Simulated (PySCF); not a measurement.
# C7H6O: a tour of settings

Which settings matter for C7H6O (`C#C/C=C(\C#C)OC`)?

The runs use PySCF 2.14.0, with density-fitted response routines of our own; the level of theory stands in each step. All values are computed, except where a source is named. Atoms are numbered from 0 throughout.

### Step 1. The starting structure

14 atoms, charge 0, multiplicity 1; geometry from: GFN2-xTB.

Bonds of the start (Å): C0–C1 1.20, C1–C2 1.40, C2–C3 1.35, C3–C4 1.42, C4–C5 1.20, C3–O6 1.37, O6–C7 1.41, C0–H8 1.05, C2–H9 1.08, C5–H10 1.05, C7–H11 1.09, C7–H12 1.09, C7–H13 1.09.

### Step 2. Shielding tensors: PBE0/pcSseg-1

What the job is given:

```
{"job": {"kind": "nmr", "xc": "PBE0", "basis": "pcSseg-1"}, "charge": 0, "multiplicity": 1}
C      3.339201     0.083492    -0.859641
C      2.271655    -0.438760    -0.676806
C      1.050044    -1.096007    -0.476742
C     -0.070440    -0.463722    -0.068180
C     -0.072193     0.929765     0.185476
C     -0.112535     2.109627     0.409661
O     -1.216405    -1.188183     0.099584
C     -2.359715    -0.491728     0.528088
H      4.264910     0.550684    -1.015280
H      1.019836    -2.160106    -0.662911
H     -0.111833     3.141920     0.596158
H     -3.152169    -1.234732     0.599892
H     -2.648362     0.284177    -0.188173
H     -2.202671    -0.026899     1.506708
```

With the program's defaults for keys left out, this is: GIAO PBE0/pcSseg-1 NMR shielding, non-relativistic, gas phase.

The run is started by

```console
OMP_NUM_THREADS=1 python probes_run.py task.json out
```

One launch serves the whole session: the jobs run in the order shown.

The log of the run:

```text
coarse grid: 12408 points
cycle   1  E = -344.8117501721  dE =  1.328e+00  |g| = 5.953e-01  |ddm| = 3.828e+00
cycle   2  E = -344.7788735494  dE =  3.288e-02  |g| = 7.381e-01  |ddm| = 1.422e+00
cycle   3  E = -344.8830556044  dE = -1.042e-01  |g| = 1.407e-01  |ddm| = 7.455e-01
cycle   4  E = -344.8864214635  dE = -3.366e-03  |g| = 7.460e-02  |ddm| = 1.642e-01
cycle   5  E = -344.8876882562  dE = -1.267e-03  |g| = 2.332e-02  |ddm| = 6.094e-02
cycle   6  E = -344.8878153378  dE = -1.271e-04  |g| = 4.741e-03  |ddm| = 2.460e-02
cycle   7  E = -344.8878205491  dE = -5.211e-06  |g| = 1.640e-03  |ddm| = 6.521e-03
final grid: 121896 points
cycle   8  E = -344.9494030607  dE = -2.566e-05  |g| = 1.173e-02  |ddm| = 6.687e-02
cycle   9  E = -344.9493648860  dE =  3.817e-05  |g| = 1.866e-02  |ddm| = 2.340e-02
cycle  10  E = -344.9494285815  dE = -6.370e-05  |g| = 1.848e-03  |ddm| = 1.549e-02
cycle  11  E = -344.9494294118  dE = -8.303e-07  |g| = 3.588e-04  |ddm| = 1.954e-03
cycle  12  E = -344.9494294417  dE = -2.991e-08  |g| = 1.359e-04  |ddm| = 4.508e-04
cycle  13  E = -344.9494294466  dE = -4.841e-09  |g| = 3.200e-05  |ddm| = 1.402e-04
cycle  14  E = -344.9494294468  dE = -2.208e-10  |g| = 1.197e-05  |ddm| = 3.459e-05
converged SCF energy = -344.9494294468

GIAO shielding tensors (ppm)
atom      isotropic    diamagn.    paramagn.     s11        s22        s33       span
  0 C       91.850     260.064    -168.214     32.488     51.518    191.544    159.056
  1 C      102.480     250.673    -148.193      1.191     10.227    296.021    294.830
  2 C       82.365     252.760    -170.396    -14.823    109.274    152.644    167.467
  3 C       27.875     250.839    -222.964    -70.023     58.526     95.122    165.145
  4 C      107.448     255.775    -148.327     12.309     15.250    294.784    282.475
  5 C       86.910     259.896    -172.986     23.788     47.310    189.632    165.844
  6 O      228.566     395.774    -167.207    123.757    277.500    284.442    160.685
  7 C      129.181     243.452    -114.272    104.480    104.832    178.229     73.748
  8 H       28.651      34.638      -5.987     24.952     25.314     35.686     10.735
  9 H       26.056      28.976      -2.920     22.494     26.258     29.416      6.922
 10 H       28.359      34.355      -5.996     24.521     25.199     35.357     10.836
 11 H       27.850      26.865       0.985     23.974     26.005     33.570      9.597
 12 H       27.783      28.084      -0.301     24.263     26.112     32.974      8.711
 13 H       27.787      28.088      -0.302     24.270     26.105     32.984      8.714
```

Run time: 29 s. Hardware: 1 thread of Intel Xeon Platinum 8259CL at 2.50GHz, shared host; peak memory 0.78 GiB.

The references, computed at this level on geometries of the same kind, shield at (ppm): ¹H TMS 31.72, ¹³C TMS 186.9, ¹⁷O H2O 336.1. Their shielding less the atom's gives the shift. The references are single molecules in the gas phase, so shifts against H2O, NH3, PH3, H3PO4 or CFCl3 are not on the usual liquid scales and can be off by tens of ppm. Atoms listed in one row are averaged.

```tsv
atoms	environment	σ (ppm)	δ (ppm)	δ scaled to CDCl3
C3	alkene carbon bearing oxygen	27.9	159.1	153.3
C2	β carbon of an enol-ether or enamine type C=C	82.4	104.6	100.1
C5	terminal alkyne carbon	86.9	100.0	95.7
C0	terminal alkyne carbon	91.8	95.1	90.9
C1	alkyne carbon	102.5	84.4	80.5
C4	alkyne carbon	107.4	79.5	75.7
C7	methyl carbon bonded to O	129.2	57.7	54.4
H9	hydrogen on a β carbon of an enol-ether or enamine type C=C	26.06	5.66	5.44
H11, H12, H13	hydrogen on a methyl carbon bonded to O	27.81	3.91	3.79
H10	hydrogen on a terminal alkyne carbon	28.36	3.36	3.27
H8	hydrogen on a terminal alkyne carbon	28.65	3.07	3.00
O6	ether oxygen	228.6	107.5	–
```

The scaled column applies a straight-line fit of computed shieldings to shifts measured in CDCl3 (root-mean-square error 0.16 ppm for H, 1.9 ppm for C).

The run also stored atomic charges by several schemes (e):

```tsv
atoms	Mulliken	IAO	Hirshfeld	ESP fit
C0	-0.39	-0.24	-0.12	-0.55
C1	0.35	-0.02	-0.05	0.28
C2	-0.18	-0.21	-0.06	-0.57
C3	0.20	0.20	0.09	0.48
C4	0.26	-0.05	-0.04	-0.02
C5	-0.34	-0.20	-0.07	-0.40
O6	-0.47	-0.32	-0.10	-0.31
C7	-0.03	-0.21	-0.04	-0.13
```

Mayer bond orders: C0–C1 2.33, C1–C2 1.10, C2–C3 1.71, C3–C4 1.00, C4–C5 2.37, C3–O6 1.02, O6–C7 0.89.

### Step 3. TDDFT and polarisability: PBE0/def2-SVPD

Settings changed since step 2:

```diff
@@ -1,2 +1,2 @@
-{"job": {"kind": "nmr", "xc": "PBE0", "basis": "pcSseg-1"}, "charge": 0, "multiplicity": 1}
+{"job": {"kind": "uv", "xc": "PBE0", "basis": "def2-SVPD", "nstates": 6, "ntriplets": 2}, "charge": 0, "multiplicity": 1}
 C      3.339201     0.083492    -0.859641
```

Level: TDDFT PBE0/def2-SVPD, vertical, gas phase, core orbitals frozen in the response.

The log of the run:

```text
coarse grid: 12408 points
cycle   1  E = -344.6189310663  dE =  1.256e+00  |g| = 5.617e-01  |ddm| = 1.682e+01
cycle   2  E = -344.5854181797  dE =  3.351e-02  |g| = 7.051e-01  |ddm| = 3.636e+00
cycle   3  E = -344.6860333939  dE = -1.006e-01  |g| = 1.313e-01  |ddm| = 1.620e+00
cycle   4  E = -344.6890070821  dE = -2.974e-03  |g| = 7.097e-02  |ddm| = 3.079e-01
cycle   5  E = -344.6901637487  dE = -1.157e-03  |g| = 2.345e-02  |ddm| = 1.335e-01
cycle   6  E = -344.6902971155  dE = -1.334e-04  |g| = 4.857e-03  |ddm| = 6.724e-02
cycle   7  E = -344.6903029963  dE = -5.881e-06  |g| = 1.535e-03  |ddm| = 1.580e-02
final grid: 121896 points
cycle   8  E = -344.7506817097  dE = -2.831e-05  |g| = 1.073e-02  |ddm| = 2.189e-01
cycle   9  E = -344.7506472423  dE =  3.447e-05  |g| = 1.718e-02  |ddm| = 4.955e-02
cycle  10  E = -344.7507046760  dE = -5.743e-05  |g| = 1.747e-03  |ddm| = 2.618e-02
cycle  11  E = -344.7507054543  dE = -7.782e-07  |g| = 3.432e-04  |ddm| = 4.350e-03
cycle  12  E = -344.7507054830  dE = -2.872e-08  |g| = 1.310e-04  |ddm| = 9.703e-04
cycle  13  E = -344.7507054869  dE = -3.929e-09  |g| = 5.321e-05  |ddm| = 3.062e-04
cycle  14  E = -344.7507054875  dE = -5.919e-10  |g| = 2.468e-05  |ddm| = 1.235e-04
converged SCF energy = -344.7507054875

Static polarisability (au): isotropic 92.014, principal 53.392 91.633 131.017

Singlet excitations
state   eV       nm        f      main configurations
  1   4.4790    276.8   0.37980   H->L 0.96
  2   4.9544    250.3   0.00002   H-1->L 0.80, H->L+1 0.17
  3   5.0552    245.3   0.00003   H->L+1 0.79, H-1->L 0.18
  4   5.5338    224.0   0.00003   H-2->L 0.96
  5   5.8603    211.6   0.00000   H->L+3 0.61, H->L+2 0.29
  6   6.0990    203.3   0.00038   H->L+2 0.67, H->L+3 0.21

Triplet excitations (Tamm-Dancoff, eV): 2.5554 4.6498
```

It took 35 s on 1 thread of Intel Xeon Platinum 8259CL at 2.50GHz, shared host; peak memory 1 GiB.

Frontier orbitals and where they lie:

```tsv
orbital	eV	atoms
HOMO−3	-8.79	C4 30 %, C5 28 %, C1 12 %
HOMO−2	-8.68	C5 40 %, C4 40 %
HOMO−1	-7.91	C0 41 %, C1 40 %, C2 6 %
HOMO	-6.26	C2 19 %, C0 19 %, O6 14 %
LUMO	-1.42	C3 19 %, C2 18 %, C5 17 %
LUMO+1	0.19	C5 29 %, C4 26 %, H10 9 %
LUMO+2	0.76	C7 24 %, C5 17 %, H13 8 %
```

With each of the 6 states as a Gaussian band of 0.4 eV half-width at 1/e, the curve within the window shown has maxima at 277 nm (ε 15,000) L/(mol cm). Beyond the last state computed it falls off for lack of states. The curve at chosen wavelengths:

nm, ε (L/mol/cm) and a bar:
```
      194          9 
      199         14 
      204         16 
      209         14 
      214         10 
      219          8 
      224         17 
      229         63 
      234        221 
      239        638 #
      244       1535 ###
      249       3122 ######
      254       5464 ###########
      259       8352 ################
      264      11311 ######################
      269      13740 ###########################
      274      15140 ##############################
      279      15285 ##############################
      284      14266 ############################
      289      12409 ########################
      294      10133 ####################
      299       7819 ###############
      304       5734 ###########
      309       4018 ########
      314       2704 #####
      319       1754 ###
```

Further results of this job:

```tsv
property	computed
dipole moment (D)	2.12
polarisability (Å³)	13.64
HOMO–LUMO gap (eV)	4.83
−ε(HOMO) (eV)	6.26
```

### Step 4. J couplings: OPBE/aug-cc-pVDZ

Settings changed since step 3:

```diff
@@ -1,2 +1,2 @@
-{"job": {"kind": "uv", "xc": "PBE0", "basis": "def2-SVPD", "nstates": 6, "ntriplets": 2}, "charge": 0, "multiplicity": 1}
+{"job": {"kind": "j", "xc": "OPBE", "basis": "aug-cc-pVDZ"}, "charge": 0, "multiplicity": 1}
 C      3.339201     0.083492    -0.859641
```

Level: OPBE/aug-cc-pVDZ indirect spin-spin coupling, non-relativistic, gas phase.

The log of the run:

```text
coarse grid: 12408 points
cycle   1  E = -345.1809920348  dE =  1.141e+00  |g| = 6.449e-01  |ddm| = 2.637e+01
cycle   2  E = -345.0495035954  dE =  1.315e-01  |g| = 9.907e-01  |ddm| = 7.157e+00
cycle   3  E = -345.2740371619  dE = -2.245e-01  |g| = 2.145e-01  |ddm| = 3.116e+00
cycle   4  E = -345.2847643486  dE = -1.073e-02  |g| = 9.422e-02  |ddm| = 8.347e-01
cycle   5  E = -345.2867287261  dE = -1.964e-03  |g| = 5.322e-02  |ddm| = 2.813e-01
cycle   6  E = -345.2873958249  dE = -6.671e-04  |g| = 1.492e-02  |ddm| = 2.185e-01
cycle   7  E = -345.2874402743  dE = -4.445e-05  |g| = 8.395e-03  |ddm| = 5.937e-02
cycle   8  E = -345.2874598180  dE = -1.954e-05  |g| = 2.418e-03  |ddm| = 2.876e-02
cycle   9  E = -345.2874612238  dE = -1.406e-06  |g| = 3.626e-04  |ddm| = 7.661e-03
final grid: 121896 points
cycle  10  E = -345.2857157270  dE = -8.385e-05  |g| = 2.552e-02  |ddm| = 1.394e+00
cycle  11  E = -345.2851765317  dE =  5.392e-04  |g| = 5.738e-02  |ddm| = 1.980e-01
cycle  12  E = -345.2858245592  dE = -6.480e-04  |g| = 8.508e-03  |ddm| = 1.088e-01
cycle  13  E = -345.2858456860  dE = -2.113e-05  |g| = 2.145e-03  |ddm| = 2.253e-02
cycle  14  E = -345.2858469944  dE = -1.308e-06  |g| = 5.651e-04  |ddm| = 8.335e-03
cycle  15  E = -345.2858470362  dE = -4.180e-08  |g| = 4.273e-04  |ddm| = 2.958e-03
cycle  16  E = -345.2858470822  dE = -4.600e-08  |g| = 1.341e-04  |ddm| = 1.165e-03
cycle  17  E = -345.2858470865  dE = -4.380e-09  |g| = 4.486e-05  |ddm| = 6.914e-04
cycle  18  E = -345.2858470869  dE = -3.297e-10  |g| = 2.979e-05  |ddm| = 2.275e-04
converged SCF energy = -345.2858470869

Indirect spin-spin couplings (Hz)
  i      j    bonds     total        FC       PSO       DSO        SD
  0 C    1 C    1    119.142   115.540     3.483     0.119         -
  0 C    2 C    2     -5.881    -5.496    -0.248    -0.138         -
  0 C    3 C    3      6.385     7.352    -0.906    -0.061         -
  0 C    4 C    4     -2.224    -2.180    -0.038    -0.006         -
  0 C    5 C    5      1.455     1.156     0.318    -0.019         -
  0 C    6 O    4     -1.958    -1.641    -0.354     0.037         -
  0 C    8 H    1    273.143   273.947    -1.332     0.527         -
  0 C    9 H    3      5.658     5.531     0.581    -0.454         -
  0 C   10 H    6     -0.926    -0.942     0.126    -0.110         -
  0 C   12 H    6      0.436     0.475     0.132    -0.171         -
  0 C   13 H    6      0.435     0.475     0.131    -0.171         -
  1 C    2 C    1    151.551   153.884    -2.587     0.254         -
  1 C    3 C    2      0.069    -0.030     0.073     0.026         -
  1 C    4 C    3      2.010     1.954    -0.016     0.072         -
  1 C    5 C    4     -1.879    -1.862    -0.008    -0.009         -
  1 C    6 O    3     -3.956    -3.975    -0.014     0.033         -
  1 C    7 C    4      0.549     0.558     0.049    -0.058         -
  1 C    8 H    2     32.942    30.202     3.918    -1.178         -
  1 C    9 H    2     -3.109    -2.638    -0.243    -0.227         -
  1 C   10 H    5      1.115     1.163     0.089    -0.138         -
  1 C   11 H    5      0.204     0.261     0.188    -0.244         -
  1 C   12 H    5     -0.734    -0.698     0.126    -0.161         -
  1 C   13 H    5     -0.733    -0.697     0.125    -0.161         -
  2 C    3 C    1    189.051   195.183    -6.432     0.299         -
  2 C    4 C    2      4.361     4.270     0.078     0.013         -
  2 C    5 C    3      6.187     6.568    -0.304    -0.077         -
  2 C    6 O    2    -14.520   -15.428     0.907     0.000         -
  2 C    7 C    3      0.657     0.722     0.034    -0.099         -
  2 C    8 H    3      6.761     6.979     0.263    -0.482         -
  2 C    9 H    1    166.792   165.373     0.416     1.003         -
  2 C   10 H    4     -2.944    -2.636     0.003    -0.311         -
  2 C   11 H    4     -0.254    -0.135     0.229    -0.348         -
  2 C   12 H    4      0.333     0.439     0.182    -0.288         -
  2 C   13 H    4      0.334     0.439     0.182    -0.287         -
  3 C    4 C    1    156.788   158.966    -2.509     0.331         -
  3 C    5 C    2     -1.195    -1.336     0.245    -0.104         -
  3 C    6 O    1     13.540    10.669     3.037    -0.167         -
  3 C    7 C    2     -1.400    -1.138    -0.234    -0.028         -
  3 C    8 H    4     -4.212    -3.775    -0.179    -0.259         -
  3 C    9 H    2     -6.509    -5.216    -1.079    -0.214         -
  3 C   10 H    3      6.367     6.540     0.242    -0.415         -
  3 C   11 H    3     10.160    10.386     0.334    -0.560         -
  3 C   12 H    3      0.966     1.058    -0.105     0.012         -
  3 C   13 H    3      0.964     1.056    -0.105     0.013         -
  4 C    5 C    1    125.621   121.766     3.716     0.139         -
  4 C    6 O    2      1.063     0.763     0.302    -0.002         -
  4 C    7 C    3      3.224     3.186    -0.018     0.056         -
  4 C    8 H    5      1.227     1.284     0.072    -0.129         -
  4 C    9 H    3      8.494     8.636     0.306    -0.448         -
  4 C   10 H    2     30.842    28.005     3.966    -1.130         -
  4 C   11 H    4     -0.525    -0.451     0.267    -0.341         -
  5 C    6 O    3     -0.420    -0.447    -0.017     0.044         -
  5 C    7 C    4      0.225     0.255    -0.015    -0.015         -
  5 C    8 H    6     -0.939    -0.974     0.146    -0.111         -
  5 C   10 H    1    275.967   276.877    -1.452     0.542         -
  5 C   11 H    5      0.324     0.417     0.225    -0.317         -
  6 O    7 C    1     11.614    12.468    -0.732    -0.122         -
  6 O    8 H    5      0.324     0.329    -0.136     0.131         -
  6 O    9 H    3     -0.684    -0.913     0.305    -0.076         -
  6 O   10 H    4      0.288     0.197    -0.090     0.181         -
  6 O   11 H    2    -10.412    -9.817    -0.656     0.061         -
  6 O   12 H    2     -0.261     0.172    -0.553     0.120         -
  6 O   13 H    2     -0.259     0.174    -0.553     0.120         -
  7 C   10 H    5     -0.214    -0.146     0.103    -0.171         -
  7 C   11 H    1    143.815   142.957     0.091     0.767         -
  7 C   12 H    1    146.614   145.784     0.004     0.827         -
  7 C   13 H    1    146.636   145.805     0.004     0.827         -
  8 H    9 H    4     -3.628    -3.186     1.145    -1.587         -
  8 H   10 H    7      0.451     0.574     0.307    -0.430         -
  8 H   11 H    7     -0.208     0.009     0.555    -0.772         -
  8 H   12 H    7     -0.506    -0.321     0.442    -0.627         -
  8 H   13 H    7     -0.505    -0.321     0.441    -0.626         -
  9 H   10 H    5      0.312     0.817     0.902    -1.407         -
  9 H   12 H    5     -0.737    -0.428     0.901    -1.210         -
  9 H   13 H    5     -0.736    -0.428     0.900    -1.207         -
 10 H   11 H    6     -0.327    -0.007     0.803    -1.123         -
 11 H   12 H    2    -13.272   -12.687     1.949    -2.533         -
 11 H   13 H    2    -13.246   -12.660     1.950    -2.535         -
 12 H   13 H    2    -11.765   -11.298     1.778    -2.245         -
```

Run time: 70 s. Hardware: 1 thread of Intel Xeon Platinum 8259CL at 2.50GHz, shared host; peak memory 0.84 GiB.

The basis is not made for couplings: without tight functions at the nuclei these values are rough.

Beyond four bonds or across contacts, the largest of 1 Hz or more: C0–C5 1.5 Hz, C4–H8 1.2 Hz, C1–H10 1.1 Hz.

Couplings of 1 Hz or more over one to four bonds, nine at most for each number, with means over like pairs (isotopes 13C, 1H, 17O):

```tsv
pair	bonds	J (Hz)	Fermi contact (Hz)	dihedral (°)
C5–H10	1	276.0	276.9	–
C0–H8	1	273.1	273.9	–
C2–C3	1	189.1	195.2	–
C2–H9	1	166.8	165.4	–
C3–C4	1	156.8	159.0	–
C1–C2	1	151.6	153.9	–
C7–H11	1	145.7	144.8	–
C4–C5	1	125.6	121.8	–
C0–C1	1	119.1	115.5	–
C1–H8	2	32.9	30.2	–
C4–H10	2	30.8	28.0	–
C2–O6	2	-14.5	-15.4	–
H11–H12	2	-12.8	-12.2	–
C3–H9	2	-6.5	-5.2	–
C0–C2	2	-5.9	-5.5	–
C2–C4	2	4.4	4.3	–
O6–H11	2	-3.6	-3.2	–
C1–H9	2	-3.1	-2.6	–
C4–H9	3	8.5	8.6	-180
C2–H8	3	6.8	7.0	–
C0–C3	3	6.4	7.4	–
C3–H10	3	6.4	6.5	–
C2–C5	3	6.2	6.6	–
C0–H9	3	5.7	5.5	–
C3–H11	3	4.0	4.2	–
C1–O6	3	-4.0	-4.0	180
C4–C7	3	3.2	3.2	0
C3–H8	4	-4.2	-3.8	–
H8–H9	4	-3.6	-3.2	–
C2–H10	4	-2.9	-2.6	–
C0–C4	4	-2.2	-2.2	–
C0–O6	4	-2.0	-1.6	–
C1–C5	4	-1.9	-1.9	–
```

Means hide unlike values in this fixed geometry: O6–H11 from -10.4 to -0.3 Hz; C3–H11 from 1.0 to 10.2 Hz. They hold only if the pairs exchange fast.

The spin-dipole term was not solved, so all couplings lack that part.

The response was solved for the nuclei of C, H alone, so couplings that need other nuclei can be missing.

Quadrupole couplings from the field gradients of the same density:

```tsv
atom	isotope	eQq/h (MHz)	η
O6	17O	-10.2	0.74
```

Shifts (PBE0/pcSseg-1, unscaled) and these couplings together give the proton spectrum at 400 MHz below.

¹H NMR δ 5.66 (d, J = 3.6 Hz, 1H), 3.91 (s, 3H), 3.36 (s, 1H), 3.07 (d, J = 3.6 Hz, 1H).

### Step 5. TDDFT and polarisability: B97-D/cc-pVDZ

Settings changed since step 4:

```diff
@@ -1,2 +1,2 @@
-{"job": {"kind": "j", "xc": "OPBE", "basis": "aug-cc-pVDZ"}, "charge": 0, "multiplicity": 1}
+{"job": {"kind": "uv", "xc": "B97-D", "basis": "cc-pVDZ", "nstates": 6, "ntriplets": 5, "tda": true, "scf": {"conv": 1e-11}}, "charge": 0, "multiplicity": 1}
 C      3.339201     0.083492    -0.859641
```

Level: TDA B97-D/cc-pVDZ, vertical, gas phase, core orbitals frozen in the response.

The log of the run:

```text
final grid: 121896 points
cycle   1  E = -345.0467916264  dE =  1.159e+00  |g| = 7.031e-01  |ddm| = 9.065e+00
cycle   2  E = -344.8880580690  dE =  1.587e-01  |g| = 1.129e+00  |ddm| = 3.646e+00
cycle   3  E = -345.1512846190  dE = -2.632e-01  |g| = 2.442e-01  |ddm| = 2.158e+00
cycle   4  E = -345.1631817645  dE = -1.190e-02  |g| = 1.050e-01  |ddm| = 4.889e-01
cycle   5  E = -345.1653415629  dE = -2.160e-03  |g| = 5.433e-02  |ddm| = 1.825e-01
cycle   6  E = -345.1660903801  dE = -7.488e-04  |g| = 1.296e-02  |ddm| = 8.300e-02
cycle   7  E = -345.1661264658  dE = -3.609e-05  |g| = 6.014e-03  |ddm| = 2.611e-02
cycle   8  E = -345.1661346992  dE = -8.233e-06  |g| = 2.240e-03  |ddm| = 1.016e-02
cycle   9  E = -345.1661360708  dE = -1.372e-06  |g| = 2.638e-04  |ddm| = 3.781e-03
cycle  10  E = -345.1661360884  dE = -1.766e-08  |g| = 6.725e-05  |ddm| = 5.277e-04
cycle  11  E = -345.1661360878  dE =  6.356e-10  |g| = 8.233e-05  |ddm| = 2.755e-04
cycle  12  E = -345.1661360897  dE = -1.938e-09  |g| = 2.522e-05  |ddm| = 1.654e-04
cycle  13  E = -345.1661360899  dE = -1.561e-10  |g| = 7.588e-06  |ddm| = 4.419e-05
cycle  14  E = -345.1661360899  dE = -1.057e-11  |g| = 3.865e-06  |ddm| = 1.506e-05
cycle  15  E = -345.1661360899  dE = -2.615e-12  |g| = 1.224e-06  |ddm| = 5.725e-06
converged SCF energy = -345.1661360899

Static polarisability (au): isotropic 81.235, principal 35.856 83.925 123.924

Singlet excitations
state   eV       nm        f      main configurations
  1   4.5189    274.4   0.00004   H-1->L 0.96
  2   4.6189    268.4   0.00006   H->L+1 0.96
  3   4.6573    266.2   0.47755   H->L 0.83
  4   5.2557    235.9   0.00004   H-2->L 1.00
  5   5.6812    218.2   0.00001   H->L+2 1.00
  6   5.7521    215.5   0.03147   H-3->L 0.69, H-2->L+1 0.08, H-1->L+1 0.08

Triplet excitations (Tamm-Dancoff, eV): 2.5443 4.3216 4.4837 4.7638 5.0149
```

Wall time 37 s (1 thread of Intel Xeon Platinum 8259CL at 2.50GHz, shared host); peak memory 0.62 GiB.

This run: HOMO -4.94 eV, LUMO -1.86 eV; lowest singlet 4.52 eV.

(Part 1 of 2 ends here.)
